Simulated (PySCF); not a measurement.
# SnH₃Br: NMR shieldings, spin-spin couplings, relativistic core levels

What do calculations give for the NMR shieldings, spin-spin couplings, relativistic core levels of SnH₃Br (`[Br][SnH3]`)?

Computed with PySCF 2.14.0 and routines of our own; the level stands in each step. Atoms count from 0.

## (1) The system as given

5 atoms, charge 0, multiplicity 1; geometry from: GFN2-xTB.

## (2) Relaxing the molecule at PBE0-D3(BJ)/def2-SVP

What the job is given:

```
{"job": {"xc": "PBE0", "basis": "def2-SVP", "d3": "d3bj", "grid": 1, "maxiter": 30, "shake": 0.01, "kind": "geom"}, "charge": 0, "multiplicity": 1}
Br     2.273050    -0.094230     0.110940
Sn    -0.204440     0.001720    -0.015260
H     -0.793260    -0.578550     1.438810
H     -0.588680     1.609290    -0.262800
H     -0.653100    -0.972210    -1.309570
```

Command:

```sh
$ OMP_NUM_THREADS=1 python heavy_run.py task.json out
```

One launch serves the whole session: the jobs run in the order shown.

Output:

```text
step   0  E = -2789.66390056  max force = 0.010364
step   1  E = -2789.66418235  max force = 0.007968
step   2  E = -2789.66488254  max force = 0.000746
step   3  E = -2789.66489354  max force = 0.000245
optimisation converged
```

It took 8.9 s on 1 thread of Arm Neoverse V1, shared host; peak memory 0.32 GiB.

Relaxation path:

| step | energy from step 0 (eV) | largest force component (eV/Å) |
| --- | --- | --- |
| 0 | 0.0000 | 0.5329 |
| 1 | -0.0077 | 0.4097 |
| 2 | -0.0267 | 0.0384 |
| 3 | -0.0270 | 0.0126 |

Close pairs (by a distance rule), those that changed most:

| bond | before (Å) | after (Å) | change (Å) |
| --- | --- | --- | --- |
| Sn1–H3 | 1.671 | 1.708 | +0.036 |
| Sn1–H2 | 1.673 | 1.707 | +0.034 |
| Sn1–H4 | 1.681 | 1.708 | +0.027 |
| Br0–Sn1 | 2.483 | 2.500 | +0.017 |

The end geometry stands in the next job.

| at the end point | value |
| --- | --- |
| point group (found at 0.08 Å tolerance) | C3v |
| rotational constants (GHz, main isotopes) | 62.292, 1.641, 1.641 |
| dipole moment (D) | 2.44 |

## (3) NMR shieldings: PBE0/pcJ-2 Br:dyall-v3z Sn:dyall-v3z (triple-zeta basis), spin–orbit

What the job is given:

```
{"job": {"kind": "hnmr", "xc": "PBE0", "basis": {"default": "pcJ-2", "Br": "dyall-v3z", "Sn": "dyall-v3z"}, "rel": "so"}, "charge": 0, "multiplicity": 1}
Br     2.484373    -0.153681     0.313208
Sn     0.004008     0.065333     0.089665
H     -0.654080    -0.500822     1.559447
H     -0.319815     1.721189    -0.172892
H     -0.447168    -0.900828    -1.244003
```

Method: PBE0/pcJ-2 Br:dyall-v3z Sn:dyall-v3z GIAO NMR shielding, X2C with spin-orbit coupling, screened-nuclear two-electron part, Gaussian nuclei, gas phase.

Output:

```text
spin-free SCF
coarse grid: 22776 points
cycle   1  E = -8784.1329063515  dE = -3.628e-01  |g| = 3.099e-01  |ddm| = 2.005e+00
cycle   2  E = -8784.1287040485  dE =  4.202e-03  |g| = 2.746e-01  |ddm| = 4.685e-01
cycle   3  E = -8784.1450585022  dE = -1.635e-02  |g| = 1.122e-01  |ddm| = 2.868e-01
cycle   4  E = -8784.1461364291  dE = -1.078e-03  |g| = 2.198e-02  |ddm| = 3.375e-02
cycle   5  E = -8784.1462651362  dE = -1.287e-04  |g| = 7.980e-04  |ddm| = 2.111e-02
cycle   6  E = -8784.1462652738  dE = -1.375e-07  |g| = 3.552e-04  |ddm| = 1.095e-03
final grid: 43240 points
cycle   7  E = -8784.1463591349  dE = -5.076e-05  |g| = 2.942e-02  |ddm| = 1.555e-03
cycle   8  E = -8784.1463591354  dE = -4.311e-10  |g| = 4.643e-04  |ddm| = 3.956e-04
cycle   9  E = -8784.1463591335  dE =  1.839e-09  |g| = 4.676e-04  |ddm| = 4.055e-04
cycle  10  E = -8784.1463591522  dE = -1.872e-08  |g| = 4.555e-05  |ddm| = 2.120e-04
cycle  11  E = -8784.1463591523  dE = -8.549e-11  |g| = 4.820e-06  |ddm| = 1.567e-05
converged SCF energy = -8784.1463591523
two-component SCF
cycle   1  E = -8783.4304630867  dE = -8.783e+03  |FDS-SDF| = 1.042e+02
cycle   2  E = -8785.0642193594  dE = -1.634e+00  |FDS-SDF| = 3.403e-01
cycle   3  E = -8785.0648207132  dE = -6.014e-04  |FDS-SDF| = 1.173e-02
cycle   4  E = -8785.0648337104  dE = -1.300e-05  |FDS-SDF| = 6.674e-03
cycle   5  E = -8785.0648360513  dE = -2.341e-06  |FDS-SDF| = 1.565e-03
cycle   6  E = -8785.0648365884  dE = -5.371e-07  |FDS-SDF| = 4.393e-04
cycle   7  E = -8785.0648366633  dE = -7.497e-08  |FDS-SDF| = 1.674e-04
cycle   8  E = -8785.0648366715  dE = -8.118e-09  |FDS-SDF| = 5.849e-05
converged, E = -8785.0648366715

Field gradients (au) and densities at the nuclei (bohr^-3)
atom        Vxx        Vyy        Vzz        centre      nuclear mean
  0 Br    -2.5798    -2.5883     5.1681      44134.038      43494.520
  1 Sn    -1.6908    -1.7120     3.4028     190836.757     184056.129
  2 H     -0.0516    -0.0537     0.1053          0.397          0.397
  3 H     -0.0514    -0.0536     0.1050          0.397          0.397
  4 H     -0.0514    -0.0536     0.1050          0.397          0.397
without picture change
  0 Br                           5.3516                     78478.938
  1 Sn                           3.7249                    402489.479

Core orbital energies (eV)
atom   shell        mean    spread
  0 Br 1s       -13364.368   0.000
  0 Br 2s        -1753.653   0.000
  0 Br 3s         -246.635   0.000
  0 Br 4s          -21.714   0.000
  0 Br 2p1/2     -1577.313   0.000
  0 Br 2p3/2     -1529.902   0.043
  0 Br 3p1/2      -184.930   0.000
  0 Br 3p3/2      -177.981   0.136
  0 Br 3d3/2       -70.998   0.156
  0 Br 3d5/2       -69.914   0.206
  1 Sn 1s       -29055.288   0.000
  1 Sn 2s        -4410.373   0.000
  1 Sn 3s         -861.895   0.000
  1 Sn 4s         -141.220   0.000
  1 Sn 5s          -15.758   0.000
  1 Sn 2p1/2     -4116.510   0.000
  1 Sn 2p3/2     -3886.246   0.017
  1 Sn 3p1/2      -742.331   0.000
  1 Sn 3p3/2      -699.809   0.052
  1 Sn 4p1/2      -100.944   0.000
  1 Sn 4p3/2       -93.270   0.086
  1 Sn 3d3/2      -489.097   0.052
  1 Sn 3d5/2      -480.454   0.068
  1 Sn 4d3/2       -29.896   0.089
  1 Sn 4d5/2       -28.825   0.143

Shielding tensors (ppm)
atom      isotropic    diamagn.    paramagn.     s11        s22        s33       span
  0 Br     3235.06     2983.22      251.84    3229.81    3237.11    3238.26       8.45
  1 Sn     3676.29     4721.12    -1044.84    3604.90    3610.47    3813.48     208.58
  2 H        25.31       26.90       -1.59      15.84      19.93      40.16      24.33
  3 H        25.33       26.89       -1.57      15.89      19.91      40.18      24.28
  4 H        25.32       26.96       -1.65      15.87      19.92      40.16      24.29
```

Wall time 5.1 min (1 thread of Arm Neoverse V1, shared host); peak memory 1.7 GiB.

Key values:

| quantity | value |
| --- | --- |
| energy from spin-orbit coupling | -0.9185 Eh |

## (4) Spin-spin couplings: PBE0/pcJ-2 Br:dyall-v3z Sn:dyall-v3z (triple-zeta basis), spin–orbit

What the job is given:

```
{"job": {"kind": "hj", "xc": "PBE0", "basis": {"default": "pcJ-2", "Br": "dyall-v3z", "Sn": "dyall-v3z"}, "rel": "so", "atoms": [1, 0]}, "charge": 0, "multiplicity": 1}
Br     2.484373    -0.153681     0.313208
Sn     0.004008     0.065333     0.089665
H     -0.654080    -0.500822     1.559447
H     -0.319815     1.721189    -0.172892
H     -0.447168    -0.900828    -1.244003
```

Method: PBE0/pcJ-2 Br:dyall-v3z Sn:dyall-v3z indirect spin-spin coupling, X2C with spin-orbit coupling, screened-nuclear two-electron part, Gaussian nuclei, gas phase.

Output:

```text
spin-free SCF
coarse grid: 22776 points
cycle   1  E = -8784.1329063515  dE = -3.628e-01  |g| = 3.099e-01  |ddm| = 2.005e+00
cycle   2  E = -8784.1287040485  dE =  4.202e-03  |g| = 2.746e-01  |ddm| = 4.685e-01
cycle   3  E = -8784.1450585022  dE = -1.635e-02  |g| = 1.122e-01  |ddm| = 2.868e-01
cycle   4  E = -8784.1461364291  dE = -1.078e-03  |g| = 2.198e-02  |ddm| = 3.375e-02
cycle   5  E = -8784.1462651362  dE = -1.287e-04  |g| = 7.980e-04  |ddm| = 2.111e-02
cycle   6  E = -8784.1462652738  dE = -1.375e-07  |g| = 3.552e-04  |ddm| = 1.095e-03
final grid: 43240 points
cycle   7  E = -8784.1463591349  dE = -5.076e-05  |g| = 2.942e-02  |ddm| = 1.555e-03
cycle   8  E = -8784.1463591354  dE = -4.311e-10  |g| = 4.643e-04  |ddm| = 3.956e-04
cycle   9  E = -8784.1463591335  dE =  1.839e-09  |g| = 4.676e-04  |ddm| = 4.055e-04
cycle  10  E = -8784.1463591522  dE = -1.872e-08  |g| = 4.555e-05  |ddm| = 2.120e-04
cycle  11  E = -8784.1463591523  dE = -8.549e-11  |g| = 4.820e-06  |ddm| = 1.567e-05
converged SCF energy = -8784.1463591523
two-component SCF
cycle   1  E = -8783.4304630867  dE = -8.783e+03  |FDS-SDF| = 1.042e+02
cycle   2  E = -8785.0642193594  dE = -1.634e+00  |FDS-SDF| = 3.403e-01
cycle   3  E = -8785.0648207132  dE = -6.014e-04  |FDS-SDF| = 1.173e-02
cycle   4  E = -8785.0648337104  dE = -1.300e-05  |FDS-SDF| = 6.674e-03
cycle   5  E = -8785.0648360513  dE = -2.341e-06  |FDS-SDF| = 1.565e-03
cycle   6  E = -8785.0648365884  dE = -5.371e-07  |FDS-SDF| = 4.393e-04
cycle   7  E = -8785.0648366633  dE = -7.497e-08  |FDS-SDF| = 1.674e-04
cycle   8  E = -8785.0648366715  dE = -8.118e-09  |FDS-SDF| = 5.849e-05
converged, E = -8785.0648366715

Indirect spin-spin couplings
  i        j     bonds      J/Hz   K/1e19 T2/J   anisotropy/Hz
  1 119Sn   0  79Br   1     1476.66    -1304.00     -1386.0
  1 119Sn   2   1H    1    -2245.54      498.53      -525.6
  1 119Sn   3   1H    1    -2243.86      498.15      -526.9
  1 119Sn   4   1H    1    -2244.70      498.34      -526.5
  0  79Br   2   1H    2       11.93        3.95        56.2
  0  79Br   3   1H    2       11.11        3.68        56.2
  0  79Br   4   1H    2       11.45        3.79        56.3
```

Run time: 6 min. Hardware: 1 thread of Arm Neoverse V1, shared host; peak memory 1.4 GiB.

Key values:

| quantity | value |
| --- | --- |
| energy from spin-orbit coupling | -0.9185 Eh |

## (5) Relativistic core levels: PBE0/pcJ-2 Br:dyall-v3z Sn:dyall-v3z (triple-zeta basis), spin–orbit

What the job is given:

```
{"job": {"kind": "hxps", "xc": "PBE0", "basis": {"default": "pcJ-2", "Br": "dyall-v3z", "Sn": "dyall-v3z"}, "rel": "so", "holes": [[1, "3d"], [0, "3d"]]}, "charge": 0, "multiplicity": 1}
Br     2.484373    -0.153681     0.313208
Sn     0.004008     0.065333     0.089665
H     -0.654080    -0.500822     1.559447
H     -0.319815     1.721189    -0.172892
H     -0.447168    -0.900828    -1.244003
```

Method: PBE0/pcJ-2 Br:dyall-v3z Sn:dyall-v3z core ionisation, delta-SCF with one localised hole, X2C with spin-orbit coupling, screened-nuclear two-electron part, Gaussian nuclei, gas phase.

Output:

```text
spin-free SCF
coarse grid: 22776 points
cycle   1  E = -8784.1329063515  dE = -3.628e-01  |g| = 3.099e-01  |ddm| = 2.005e+00
cycle   2  E = -8784.1287040485  dE =  4.202e-03  |g| = 2.746e-01  |ddm| = 4.685e-01
cycle   3  E = -8784.1450585022  dE = -1.635e-02  |g| = 1.122e-01  |ddm| = 2.868e-01
cycle   4  E = -8784.1461364291  dE = -1.078e-03  |g| = 2.198e-02  |ddm| = 3.375e-02
cycle   5  E = -8784.1462651362  dE = -1.287e-04  |g| = 7.980e-04  |ddm| = 2.111e-02
cycle   6  E = -8784.1462652738  dE = -1.375e-07  |g| = 3.552e-04  |ddm| = 1.095e-03
final grid: 43240 points
cycle   7  E = -8784.1463591349  dE = -5.076e-05  |g| = 2.942e-02  |ddm| = 1.555e-03
cycle   8  E = -8784.1463591354  dE = -4.311e-10  |g| = 4.643e-04  |ddm| = 3.956e-04
cycle   9  E = -8784.1463591335  dE =  1.839e-09  |g| = 4.676e-04  |ddm| = 4.055e-04
cycle  10  E = -8784.1463591522  dE = -1.872e-08  |g| = 4.555e-05  |ddm| = 2.120e-04
cycle  11  E = -8784.1463591523  dE = -8.549e-11  |g| = 4.820e-06  |ddm| = 1.567e-05
converged SCF energy = -8784.1463591523
two-component SCF
cycle   1  E = -8783.4304630867  dE = -8.783e+03  |FDS-SDF| = 1.042e+02
cycle   2  E = -8785.0642193594  dE = -1.634e+00  |FDS-SDF| = 3.403e-01
cycle   3  E = -8785.0648207132  dE = -6.014e-04  |FDS-SDF| = 1.173e-02
cycle   4  E = -8785.0648337104  dE = -1.300e-05  |FDS-SDF| = 6.674e-03
cycle   5  E = -8785.0648360513  dE = -2.341e-06  |FDS-SDF| = 1.565e-03
cycle   6  E = -8785.0648365884  dE = -5.371e-07  |FDS-SDF| = 4.393e-04
cycle   7  E = -8785.0648366633  dE = -7.497e-08  |FDS-SDF| = 1.674e-04
cycle   8  E = -8785.0648366715  dE = -8.118e-09  |FDS-SDF| = 5.849e-05
converged, E = -8785.0648366715

Field gradients (au) and densities at the nuclei (bohr^-3)
atom        Vxx        Vyy        Vzz        centre      nuclear mean
  0 Br    -2.5798    -2.5883     5.1681      44134.038      43494.520
  1 Sn    -1.6908    -1.7120     3.4028     190836.757     184056.129
  2 H     -0.0516    -0.0537     0.1053          0.397          0.397
  3 H     -0.0514    -0.0536     0.1050          0.397          0.397
  4 H     -0.0514    -0.0536     0.1050          0.397          0.397
without picture change
  0 Br                           5.3516                     78478.938
  1 Sn                           3.7249                    402489.479

Core orbital energies (eV)
atom   shell        mean    spread
  0 Br 1s       -13364.368   0.000
  0 Br 2s        -1753.653   0.000
  0 Br 3s         -246.635   0.000
  0 Br 4s          -21.714   0.000
  0 Br 2p1/2     -1577.313   0.000
  0 Br 2p3/2     -1529.902   0.043
  0 Br 3p1/2      -184.930   0.000
  0 Br 3p3/2      -177.981   0.136
  0 Br 3d3/2       -70.998   0.156
  0 Br 3d5/2       -69.914   0.206
  1 Sn 1s       -29055.288   0.000
  1 Sn 2s        -4410.373   0.000
  1 Sn 3s         -861.895   0.000
  1 Sn 4s         -141.220   0.000
  1 Sn 5s          -15.758   0.000
  1 Sn 2p1/2     -4116.510   0.000
  1 Sn 2p3/2     -3886.246   0.017
  1 Sn 3p1/2      -742.331   0.000
  1 Sn 3p3/2      -699.809   0.052
  1 Sn 4p1/2      -100.944   0.000
  1 Sn 4p3/2       -93.270   0.086
  1 Sn 3d3/2      -489.097   0.052
  1 Sn 3d5/2      -480.454   0.068
  1 Sn 4d3/2       -29.896   0.089
  1 Sn 4d5/2       -28.825   0.143

hole in 3d5/2 of atom 1
cycle   1  E = -8766.3456880406  dE = -8.766e+03  |FDS-SDF| = 4.389e+00
cycle   2  E = -8766.3933780391  dE = -4.769e-02  |FDS-SDF| = 3.637e+00
cycle   3  E = -8767.0009125290  dE = -6.075e-01  |FDS-SDF| = 2.881e-01
cycle   4  E = -8767.0115428368  dE = -1.063e-02  |FDS-SDF| = 1.819e-01
cycle   5  E = -8767.0164134668  dE = -4.871e-03  |FDS-SDF| = 2.785e-02
cycle   6  E = -8767.0164812587  dE = -6.779e-05  |FDS-SDF| = 3.549e-03
cycle   7  E = -8767.0164848562  dE = -3.597e-06  |FDS-SDF| = 9.196e-04
cycle   8  E = -8767.0164850617  dE = -2.055e-07  |FDS-SDF| = 1.357e-04
cycle   9  E = -8767.0164850742  dE = -1.253e-08  |FDS-SDF| = 6.168e-05
converged, E = -8767.0164850742
hole in 3d5/2 of atom 0
cycle   1  E = -8781.9219338823  dE = -8.782e+03  |FDS-SDF| = 2.208e+00
cycle   2  E = -8782.0509373921  dE = -1.290e-01  |FDS-SDF| = 2.211e+00
cycle   3  E = -8782.2979296731  dE = -2.470e-01  |FDS-SDF| = 1.334e-01
cycle   4  E = -8782.3004375359  dE = -2.508e-03  |FDS-SDF| = 2.317e-02
cycle   5  E = -8782.3005207601  dE = -8.322e-05  |FDS-SDF| = 7.934e-03
cycle   6  E = -8782.3005237009  dE = -2.941e-06  |FDS-SDF| = 1.489e-03
cycle   7  E = -8782.3005240626  dE = -3.617e-07  |FDS-SDF| = 3.144e-04
cycle   8  E = -8782.3005240894  dE = -2.676e-08  |FDS-SDF| = 1.074e-04
converged, E = -8782.3005240894

Core binding energies (eV)
atom   line    delta-SCF   -orbital   splitting
  1 Sn 3d5/2     491.102     480.45     8.643
  0 Br 3d5/2      75.172      69.91     1.084
```

Wall time 5.1 min (1 thread of Arm Neoverse V1, shared host); peak memory 1.5 GiB.

In short:

| quantity | value |
| --- | --- |
| energy from spin-orbit coupling | -0.9185 Eh |

## (6) Outcome

```
                                                                                                      quantity                                                  value
                                                                                                   point group                                                    C3v
                                                                          rotational constants (main isotopes)                                  62.29, 1.64, 1.64 GHz
energy from spin-orbit coupling (step 3, PBE0/pcJ-2 Br:dyall-v3z Sn:dyall-v3z (triple-zeta basis), spin–orbit)                                             -0.9185 Eh
                     shieldings (step 3, PBE0/pcJ-2 Br:dyall-v3z Sn:dyall-v3z (triple-zeta basis), spin–orbit)  Br0 3235.1, Sn1 3676.3, H2 25.3, H3 25.3, H4 25.3 ppm
energy from spin-orbit coupling (step 4, PBE0/pcJ-2 Br:dyall-v3z Sn:dyall-v3z (triple-zeta basis), spin–orbit)                                             -0.9185 Eh
       largest reduced coupling (step 4, PBE0/pcJ-2 Br:dyall-v3z Sn:dyall-v3z (triple-zeta basis), spin–orbit)            Sn1–Br0: J = 1476.7 Hz, K = -1304·10¹⁹ T²/J
       Sn1 3d5/2 binding energy (step 5, PBE0/pcJ-2 Br:dyall-v3z Sn:dyall-v3z (triple-zeta basis), spin–orbit)                               491.1 eV, 3d3/2 499.7 eV
       Br0 3d5/2 binding energy (step 5, PBE0/pcJ-2 Br:dyall-v3z Sn:dyall-v3z (triple-zeta basis), spin–orbit)                                 75.2 eV, 3d3/2 76.3 eV
energy from spin-orbit coupling (step 5, PBE0/pcJ-2 Br:dyall-v3z Sn:dyall-v3z (triple-zeta basis), spin–orbit)                                             -0.9185 Eh
```

In words: Over 3 steps the energy fell by 0.027 eV; of the close pairs, Sn1–H3 changed most, 1.671 to 1.708 Å. In step 3, Sn1 has the widest tensor, 209 ppm.
